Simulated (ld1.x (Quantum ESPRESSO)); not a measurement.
# A TM potential for Ir, from input to tests

Do these settings give a usable potential? It is generated, then checked for transferability, scattering, ghosts and hardness.

The numbers are computed with ld1.x (Quantum ESPRESSO) 7.5 (PBE, scalar-relativistic, spin-unpolarised reference atom).

## 1. The design

Typed settings, in words:

| Quantity | Value |
| --- | --- |
| element | iridium (Ir, Z = 77) |
| type | norm-conserving Troullier–Martins (Kleinman–Bylander form) |
| frozen core | [Xe] 4f14 |
| valence charge | 9 |
| reference configuration | 5d7 6s1 6p0 (charge +1) |
| partial waves | 6s (bound): rc 2.10 bohr; 6p (bound, empty): rc 2.50 bohr; 5d (bound): rc 2.30 bohr; 5f channel at 0.2 Ry: rc 2.05 bohr |
| local potential | all-electron potential smoothed inside 1.55 bohr (lloc = -1) |
| core correction | Bessel-smoothed model core inside 1.30 bohr |

The outer shells as boxes (Hund's rule for the drawing; the calculation is spin-unpolarised):

```
[Xe] core
4f [↑↓][↑↓][↑↓][↑↓][↑↓][↑↓][↑↓]
5d [↑↓][↑↓][↑ ][↑ ][↑ ]
6s [↑ ]
6p [  ][  ][  ]
```

The nodes and maxima of the atom's own shells, from an earlier all-electron run, set the scale for the radii.

All-electron outer shells of the reference configuration (PBE, scalar-relativistic, ld1.x):

```
shell  level (eV)  outermost node (bohr)  outermost maximum (bohr)
   4f      -70.49                      –                      0.39
   5p      -63.05                   0.54                      1.01
   5d      -15.32                   0.59                      1.29
   6s      -13.57                   1.17                      2.32
   6p       -7.21                   1.38                      3.06
```

## 2. Generating the potential

Input file Ir.in:

```
 &input
   title='Ir', zed=77., rel=1, dft='PBE', iswitch=3,
   config='[Xe] 4f14 5d7 5f-2 6s1 6p0',
   nld=4, rlderiv=2.70, eminld=-3.0, emaxld=5.0, deld=0.02
 /
 &inputp
   pseudotype=2, tm=.true., lloc=-1, rcloc=1.55,
   nlcc=.true., new_core_ps=.true., rcore=1.30,
   file_pseudopw='Ir.UPF', file_wfcaegen='ae.wfc', file_wfcncgen='nc.wfc', file_beta='beta', file_chi='chi'
 /
4
6S  1  0   1.00   0.00  2.10  2.10  0.0
6P  2  1   0.00   0.00  2.50  2.50  0.0
5D  3  2   7.00   0.00  2.30  2.30  0.0
5F  4  3  -2.00   0.20  2.05  2.05  0.0
 &test
   configts(1)='5d7 6s1 6p0'
 /
```

Run with:

```console
ld1.x < Ir.in > Ir.out
```

Output in Ir.out (without the banner and most projector matrices):

```text
     Program LD1 v.7.5
     --------------------------- All-electron run ----------------------------

     Ir
     scalar relativistic calculation

     atomic number is 77.00
     dft =PBE   lsd =0 sic =0 latt =0  beta=0.20 tr2=1.0E-14
     Exchange-correlation= PBE
                           (   1   4   3   4   0   0   0)
     mesh =1277 r(mesh) = 100.10249 a.u. xmin = -7.00 dx = 0.01250
     1 Ry =  13.60569312 eV, c = 137.03599908

     n l     nl                  e(Ry)          e(Ha)          e(eV)
     1 0     1S 1( 2.00)     -5596.7088     -2798.3544    -76147.1022
     2 0     2S 1( 2.00)      -979.5403      -489.7702    -13327.3250
     2 1     2P 1( 6.00)      -850.9321      -425.4660    -11577.5210
     3 0     3S 1( 2.00)      -229.5751      -114.7875     -3123.5279
     3 1     3P 1( 6.00)      -191.9766       -95.9883     -2611.9750
     4 0     4S 1( 2.00)       -49.4565       -24.7282      -672.8898
     4 1     4P 1( 6.00)       -37.1280       -18.5640      -505.1524
     3 2     3D 1(10.00)      -150.6297       -75.3149     -2049.4218
     5 0     5S 1( 2.00)        -7.8130        -3.9065      -106.3018
     5 1     5P 1( 6.00)        -4.6338        -2.3169       -63.0455
     4 2     4D 1(10.00)       -21.9968       -10.9984      -299.2812
     4 3     4F 1(14.00)        -5.1806        -2.5903       -70.4862
     5 2     5D 1( 7.00)        -1.1262        -0.5631       -15.3231
     6 0     6S 1( 1.00)        -0.9971        -0.4986       -13.5662
     6 1     6P 1( 0.00)        -0.5298        -0.2649        -7.2080

     final scf error:  8.8E-16 reached in  29 iterations

     Etot =  -35654.382617 Ry,  -17827.191308 Ha, -485102.588375 eV

     Ekin =   39650.162685 Ry,   19825.081343 Ha,  539467.945774 eV
     Encl =  -88438.840575 Ry,  -44219.420288 Ha,-1203271.725019 eV
     Eh   =   13825.957305 Ry,    6912.978652 Ha,  188111.732217 eV
     Exc  =    -691.662032 Ry,    -345.831016 Ha,   -9410.541348 eV

     normalization and overlap integrals

     s(1S/1S) =  1.000000  <r> =   0.0174  <r2> =    0.0004  r(max) =   0.0108
     s(2S/2S) =  1.000000  <r> =   0.0736  <r2> =    0.0064  r(max) =   0.0620
     s(2P/2P) =  1.000000  <r> =   0.0662  <r2> =    0.0054  r(max) =   0.0514
     s(3S/3S) =  1.000000  <r> =   0.1904  <r2> =    0.0415  r(max) =   0.1749
     s(3P/3P) =  1.000000  <r> =   0.1913  <r2> =    0.0424  r(max) =   0.1749
     s(4S/4S) =  1.000000  <r> =   0.4233  <r2> =    0.2022  r(max) =   0.3990
     s(4P/4P) =  1.000000  <r> =   0.4505  <r2> =    0.2307  r(max) =   0.4195
     s(3D/3D) =  1.000000  <r> =   0.1733  <r2> =    0.0352  r(max) =   0.1414
     s(5S/5S) =  1.000000  <r> =   0.9780  <r2> =    1.0736  r(max) =   0.8880
     s(5P/5P) =  1.000000  <r> =   1.1339  <r2> =    1.4552  r(max) =   1.0062
     s(4D/4D) =  1.000000  <r> =   0.4784  <r2> =    0.2647  r(max) =   0.4247
     s(4F/4F) =  1.000000  <r> =   0.5352  <r2> =    0.3511  r(max) =   0.3940
     s(5D/5D) =  1.000000  <r> =   1.6699  <r2> =    3.3083  r(max) =   1.2920
     s(6S/6S) =  1.000000  <r> =   2.7039  <r2> =    8.2696  r(max) =   2.3249
     s(6P/6P) =  1.000000  <r> =   3.6488  <r2> =   15.1558  r(max) =   3.0609

     ------------------------ End of All-electron run ------------------------

     --------------------- Generating NC pseudopotential ---------------------

      Generating local potential from pseudized AE potential:
      Matching radius rcloc =   1.5500

      Local pseudo, rcloc= 1.539 Estimated cut-off energy=    10.43 Ry

      Computing core charge for nlcc:

       r > 1.31 : true rho core
      Core charge pseudized with two Bessel functions
      Integrated core pseudo-charge :  16.84

      Wfc   6S  rcut= 2.078  Using Troullier-Martins method

      Wfc   6P  rcut= 2.475  Using Troullier-Martins method

      Wfc   5D  rcut= 2.296  Using Troullier-Martins method

      Wfc   5F  rcut= 2.026  Using Troullier-Martins method

     ------------------- End of pseudopotential generation -------------------

     [... the all-electron block is printed once more ...]


     Computing logarithmic derivative in   2.68442
     Computing logarithmic derivative in   2.68442
     Computing the partial wave expansion
     R is outside the sphere for l=    0 j= 0.00
     R is outside the sphere for l=    1 j= 0.00
     R is outside the sphere for l=    2 j= 0.00
     R is outside the sphere for l=    3 j= 0.00

     ---------------------- Testing the pseudopotential ----------------------

     Ir
     scalar relativistic calculation

     atomic number is 77.00   valence charge is  9.00
     dft =PBE   lsd =0 sic =0 latt =0  beta=0.20 tr2=1.0E-14
     mesh =1277 r(mesh) = 100.10249 xmin = -7.00 dx = 0.01250

     n l     nl             e AE (Ry)        e PS (Ry)    De AE-PS (Ry)
     3 2     5D   1( 7.00)       -1.12623       -1.12623        0.00000
     1 0     6S   1( 1.00)       -0.99710       -0.99710        0.00000
     2 1     6P   1( 0.00)       -0.52978       -0.52977       -0.00000

     eps = 1.3E-16  iter =  6

     Etot =  -35654.382617 Ry,  -17827.191308 Ha, -485102.588375 eV
     Etotps =   -73.684687 Ry,     -36.842343 Ha,   -1002.531234 eV

     Ekin =      31.172374 Ry,      15.586187 Ha,     424.121752 eV
     Encl =     -95.891507 Ry,     -47.945753 Ha,   -1304.670411 eV
     Ehrt =      32.266662 Ry,      16.133331 Ha,     439.010295 eV
     Ecxc =     -43.687189 Ry,     -21.843595 Ha,    -594.394492 eV
     (Ecc =     -33.572698 Ry,     -16.786349 Ha,    -456.779821 eV)
     Epseu=       2.454974 Ry,       1.227487 Ha,      33.401622 eV

     ---------------------- End of pseudopotential test ----------------------
```

Run time: 1.8 s. Hardware: 1 thread, shared host. (Generation and the later configuration tests together.)

Partial waves on a coarse radial grid (AE all-electron, PS pseudo):

```
r (bohr)    6p AE   6p PS
   0.125  -0.1019  0.0023
   0.250   0.0642  0.0089
   0.375   0.1514  0.0197
   0.500   0.0316  0.0342
   0.625  -0.1234  0.0517
   0.750  -0.2250  0.0718
   0.875  -0.2580  0.0937
   1.000  -0.2350  0.1172
   1.125  -0.1749  0.1422
   1.250  -0.0939  0.1688
   1.375  -0.0044  0.1977
   1.500   0.0858  0.2295
   1.625   0.1715  0.2649
   1.750   0.2499  0.3040
   1.875   0.3198  0.3466
   2.000   0.3806  0.3911
   2.125   0.4322  0.4351
   2.250   0.4752  0.4756
   2.375   0.5100  0.5100
   2.500   0.5372  0.5372
   2.625   0.5577  0.5577
   2.750   0.5720  0.5720
   2.875   0.5809  0.5809
   3.000   0.5850  0.5850
   3.125   0.5850  0.5850
   3.250   0.5815  0.5815
```

## 3. Transferability test

Input file Ir.test.in:

```
 &input
   title='Ir', zed=77., rel=1, dft='PBE', iswitch=2,
   config='[Xe] 4f14 5d7 5f-2 6s1 6p0'
 /
 &test
   file_pseudo='Ir.UPF', nconf=8,
   configts(1)='5d7 6s1 6p0',
   configts(2)='5d7 6s2 6p0',
   configts(3)='5d7 6s0 6p0',
   configts(4)='5d6 6s0 6p0',
   configts(5)='5d7 6s0 6p2',
   configts(6)='5d6 6s2 6p0',
   configts(7)='5d7 6s1.5 6p0',
   configts(8)='5d8 6s0 6p0'
 /
```

Run with:

```console
ld1.x < Ir.test.in > Ir.test.out
```

Ir.test.out, the pseudopotential blocks, each with the warnings that came before it:

```text
     ---------------------- Testing the pseudopotential ----------------------

     Ir
     scalar relativistic calculation

     atomic number is 77.00   valence charge is  9.00
     dft =PBE   lsd =0 sic =0 latt =0  beta=0.20 tr2=1.0E-14
     mesh =1277 r(mesh) = 100.10249 xmin = -7.00 dx = 0.01250

     n l     nl             e AE (Ry)        e PS (Ry)    De AE-PS (Ry)
     3 2     5D   1( 7.00)       -1.12623       -1.12623        0.00000
     1 0     6S   1( 1.00)       -0.99710       -0.99710        0.00000
     2 1     6P   1( 0.00)       -0.52978       -0.52977       -0.00000

     eps = 6.5E-15  iter =  5

     Etot =  -35654.382617 Ry,  -17827.191308 Ha, -485102.588376 eV
     Etotps =   -73.684686 Ry,     -36.842343 Ha,   -1002.531227 eV

     Ekin =      31.172374 Ry,      15.586187 Ha,     424.121753 eV
     Encl =     -95.891506 Ry,     -47.945753 Ha,   -1304.670401 eV
     Ehrt =      32.266661 Ry,      16.133331 Ha,     439.010289 eV
     Ecxc =     -43.687189 Ry,     -21.843595 Ha,    -594.394490 eV
     (Ecc =     -33.572698 Ry,     -16.786349 Ha,    -456.779821 eV)
     Epseu=       2.454974 Ry,       1.227487 Ha,      33.401621 eV

     ---------------------- End of pseudopotential test ----------------------

     ---------------------- Testing the pseudopotential ----------------------

     Ir
     [...]
     n l     nl             e AE (Ry)        e PS (Ry)    De AE-PS (Ry)
     3 2     5D   1( 7.00)       -0.52531       -0.52709        0.00177
     1 0     6S   1( 2.00)       -0.46532       -0.46448       -0.00083
     2 1     6P   1( 0.00)       -0.08937       -0.08905       -0.00032

     eps = 4.5E-15  iter =  7

     Etot =  -35655.108730 Ry,  -17827.554365 Ha, -485112.467649 eV
     Etotps =   -74.410579 Ry,     -37.205289 Ha,   -1012.407496 eV
     dEtot_ae =      -0.726113 Ry
     dEtot_ps =      -0.725892 Ry,   Delta E=      -0.000221 Ry

     [...]
     ---------------------- End of pseudopotential test ----------------------

     ---------------------- Testing the pseudopotential ----------------------

     Ir
     [...]
     n l     nl             e AE (Ry)        e PS (Ry)    De AE-PS (Ry)
     3 2     5D   1( 7.00)       -1.79401       -1.79326       -0.00075
     1 0     6S   1( 0.00)       -1.57894       -1.58112        0.00219
     2 1     6P   1( 0.00)       -1.03352       -1.03514        0.00162

     eps = 8.0E-17  iter =  7

     Etot =  -35653.098698 Ry,  -17826.549349 Ha, -485085.119762 eV
     Etotps =   -72.399391 Ry,     -36.199695 Ha,    -985.043894 eV
     dEtot_ae =       1.283919 Ry
     dEtot_ps =       1.285295 Ry,   Delta E=      -0.001376 Ry

     [...]
     ---------------------- End of pseudopotential test ----------------------

     Warning: n=2, l=1 expected 0 nodes, found 1
     ---------------------- Testing the pseudopotential ----------------------

     Ir
     [...]
     n l     nl             e AE (Ry)        e PS (Ry)    De AE-PS (Ry)
     3 2     5D   1( 6.00)       -2.71097       -2.72193        0.01096  !
     1 0     6S   1( 0.00)       -2.30919       -2.31408        0.00489
     2 1     6P   1( 0.00)       -1.66297       -1.87862        0.21565  !

     eps = 7.2E-17  iter =  7

     Etot =  -35650.853964 Ry,  -17825.426982 Ha, -485054.578605 eV
     Etotps =   -70.149897 Ry,     -35.074949 Ha,    -954.437974 eV
     dEtot_ae =       3.528653 Ry
     dEtot_ps =       3.534789 Ry,   Delta E=      -0.006136 Ry

     [...]
     ---------------------- End of pseudopotential test ----------------------

     ---------------------- Testing the pseudopotential ----------------------

     Ir
     [...]
     n l     nl             e AE (Ry)        e PS (Ry)    De AE-PS (Ry)
     3 2     5D   1( 7.00)       -0.76788       -0.77080        0.00292
     1 0     6S   1( 0.00)       -0.63785       -0.63822        0.00036
     2 1     6P   1( 2.00)       -0.20760       -0.20743       -0.00017

     eps = 7.7E-15  iter =  9

     Etot =  -35654.299704 Ry,  -17827.149852 Ha, -485101.460291 eV
     Etotps =   -73.601395 Ry,     -36.800697 Ha,   -1001.397993 eV
     dEtot_ae =       0.082913 Ry
     dEtot_ps =       0.083291 Ry,   Delta E=      -0.000378 Ry

     [...]
     ---------------------- End of pseudopotential test ----------------------

     ---------------------- Testing the pseudopotential ----------------------

     Ir
     [...]
     n l     nl             e AE (Ry)        e PS (Ry)    De AE-PS (Ry)
     3 2     5D   1( 6.00)       -1.28759       -1.29566        0.00806  !
     1 0     6S   1( 2.00)       -1.07632       -1.07381       -0.00250
     2 1     6P   1( 0.00)       -0.57596       -0.57251       -0.00345

     eps = 2.7E-15  iter =  9

     Etot =  -35654.212786 Ry,  -17827.106393 Ha, -485100.277705 eV
     Etotps =   -73.510069 Ry,     -36.755035 Ha,   -1000.155446 eV
     dEtot_ae =       0.169831 Ry
     dEtot_ps =       0.174617 Ry,   Delta E=      -0.004785 Ry

     [...]
     ---------------------- End of pseudopotential test ----------------------

     ---------------------- Testing the pseudopotential ----------------------

     Ir
     [...]
     n l     nl             e AE (Ry)        e PS (Ry)    De AE-PS (Ry)
     3 2     5D   1( 7.00)       -0.81628       -0.81712        0.00084
     1 0     6S   1( 1.50)       -0.72399       -0.72346       -0.00053
     2 1     6P   1( 0.00)       -0.29931       -0.29902       -0.00029

     eps = 5.3E-16  iter =  7

     Etot =  -35654.812181 Ry,  -17827.406091 Ha, -485108.432895 eV
     Etotps =   -74.114264 Ry,     -37.057132 Ha,   -1008.375927 eV
     dEtot_ae =      -0.429564 Ry
     dEtot_ps =      -0.429578 Ry,   Delta E=       0.000013 Ry

     [...]
     ---------------------- End of pseudopotential test ----------------------

     ---------------------- Testing the pseudopotential ----------------------

     Ir
     [...]
     n l     nl             e AE (Ry)        e PS (Ry)    De AE-PS (Ry)
     3 2     5D   1( 8.00)       -0.97584       -0.97172       -0.00413
     1 0     6S   1( 0.00)       -0.92093       -0.92426        0.00333
     2 1     6P   1( 0.00)       -0.48434       -0.48753        0.00319

     eps = 2.3E-15  iter =  7

     Etot =  -35654.474234 Ry,  -17827.237117 Ha, -485103.834890 eV
     Etotps =   -73.772024 Ry,     -36.886012 Ha,   -1003.719515 eV
     dEtot_ae =      -0.091617 Ry
     dEtot_ps =      -0.087338 Ry,   Delta E=      -0.004279 Ry

     [...]
     ---------------------- End of pseudopotential test ----------------------
```

Energies count from the reference configuration 5d7 6s1 6p0; the error is all-electron less pseudo. A star marks tests that logged a warning.

```csv
valence configuration,charge,ΔE all-electron (eV),error AE − PS (meV)
5d7 6s2 6p0,0,-9.879,-3.0
5d7 6s0 6p0,+2,17.469,-19
5d6 6s0 6p0 *,+3,48.010,-83
5d7 6s0 6p2,0,1.128,-5.1
5d6 6s2 6p0,+1,2.311,-65
5d7 6s1.5 6p0,+0.5,-5.845,+0.2
5d8 6s0 6p0,+1,-1.247,-58
```

## 4. Logarithmic derivatives

Taken from the files of the generation run. The phase is arctan(r·u′/u) with u = r·R, unwrapped, with energies in Ry. A pole is an energy at which the radial function vanishes at the test radius. The pseudo phase is shifted by a multiple of π to meet the all-electron one at the reference energy. Levels narrower than the energy grid can be missing from the poles. The last column is the largest difference on the grid between −1 and +1 Ry.

| channel | radius (bohr) | reference (Ry) | poles AE | poles PS | window around the reference with phases within 0.05 rad (Ry) | largest difference near zero (rad) |
| --- | --- | --- | --- | --- | --- | --- |
| s | 2.68 | -1.00 | 0.85 | 0.70, 4.49 | below 1.5 | 0.021 |
| p | 2.68 | -0.53 | 2.49 | 2.13 | below 2.7 | 0.018 |
| d | 2.68 | -1.13 | -0.78 | -0.78 | the whole range | 0.002 |
| f | 2.68 | 0.20 | 2.89 | 2.86 | below 4.7 | 0.001 |

Phases (rad) along the scan:

```
E (Ry)    s AE    s PS    p AE    p PS
 -3.00   1.251   1.249   1.319   1.363
 -2.52   1.179   1.176   1.282   1.288
 -2.04   1.041   1.036   1.230   1.231
 -1.56   0.681   0.676   1.148   1.147
 -1.08  -0.373  -0.373   0.993   0.991
 -0.60  -1.142  -1.145   0.620   0.620
 -0.12  -1.389  -1.396  -0.293  -0.299
  0.36  -1.501  -1.514  -1.024  -1.039
  0.84  -1.569  -1.590  -1.299  -1.317
  1.32  -1.619  -1.657  -1.426  -1.448
  1.80  -1.663  -1.737  -1.501  -1.528
  2.28  -1.708  -1.893  -1.552  -1.589
  2.76  -1.761  -2.684  -1.593  -1.645
  3.24  -1.833  -4.338  -1.628  -1.711
  3.72  -1.952  -4.587  -1.663  -1.810
  4.20  -2.204  -4.678  -1.702  -2.032
  4.68  -2.901  -4.733  -1.750  -2.962
```

## 5. Plane-wave convergence, by spherical Bessel functions

This step uses the generator's waves and projectors in a separate script. Basis: spherical Bessel functions vanishing at 20 bohr, q² up to the cutoff; potential fixed at the reference.

All-electron valence levels (Ry): 6s -0.9971, 6p -0.5298, 5d -1.1262. The lowest levels of each channel (Ry) by cutoff; the last column sums, over occupied levels, occupation times the distance from the level at 400 Ry. A positive value at high cutoff is not a bound level.

```
cutoff (Ry)     s #1     s #2     p #1     p #2     d #1     f #1  Σ f·Δε (mRy)
          8  -3.3328  -0.9816  -0.5298  -0.1499  -0.5683  -0.0548        3920.8
         12  -6.0610  -0.9887  -0.5373  -0.2737  -0.7990  -0.0549        2299.3
         18  -8.1237  -0.9957  -1.9241  -0.5294  -1.0230  -0.0549         724.3
         30  -9.0311  -0.9965  -2.9138  -0.5297  -1.1206  -0.0549          40.2
         35  -9.1286  -0.9968  -3.0293  -0.5297  -1.1254  -0.0549           6.0
         40  -9.1735  -0.9970  -3.0766  -0.5297  -1.1261  -0.0549           0.9
         50  -9.2037  -0.9970  -3.1340  -0.5298  -1.1261  -0.0549           0.7
        400  -9.2138  -0.9971  -3.1490  -0.5298  -1.1262  -0.0549           0.0
```

The sum stays within 10 mRy from 35 Ry and within 1 mRy from 40 Ry. The sum leaves out empty levels, which can need more. Ghost test: ghost states, bound below the all-electron valence or empty levels of the same l: s at -125.4 eV, p at -42.8 eV.

## 6. Results

| quantity | value |
| --- | --- |
| cutoffs for 10 and 1 mRy, occupied levels | 35 Ry and 40 Ry |
| bound ghosts | s at -125.36 eV, p at -42.84 eV |
| largest test error (AE − PS) | -83 meV, for 5d6 6s0 6p0 (this test logged a warning) |
| largest phase difference near zero energy, channels read | 0.021 rad |

In words: It has a bound ghost (s, p), a state that the atom doesn't have, and that rules the file out. The worst unpolarised test, 5d6 6s0 6p0, is off by 83 meV on 48.0 eV; by total energies transferability rates as fair. That test lies far up in energy; among those under 40 eV, nearer to bonding, the largest error is 65 meV. The potential is soft on the atom at that tolerance: the looser tolerance needs 35 Ry. The slowest occupied level is 5d: taken alone it needs 35 Ry to come within 1 mRy, against 21 Ry for 6s. Near zero energy the phases of the channels with partial waves agree within 0.021 rad. All of this concerns the isolated atom, not yet a solid.
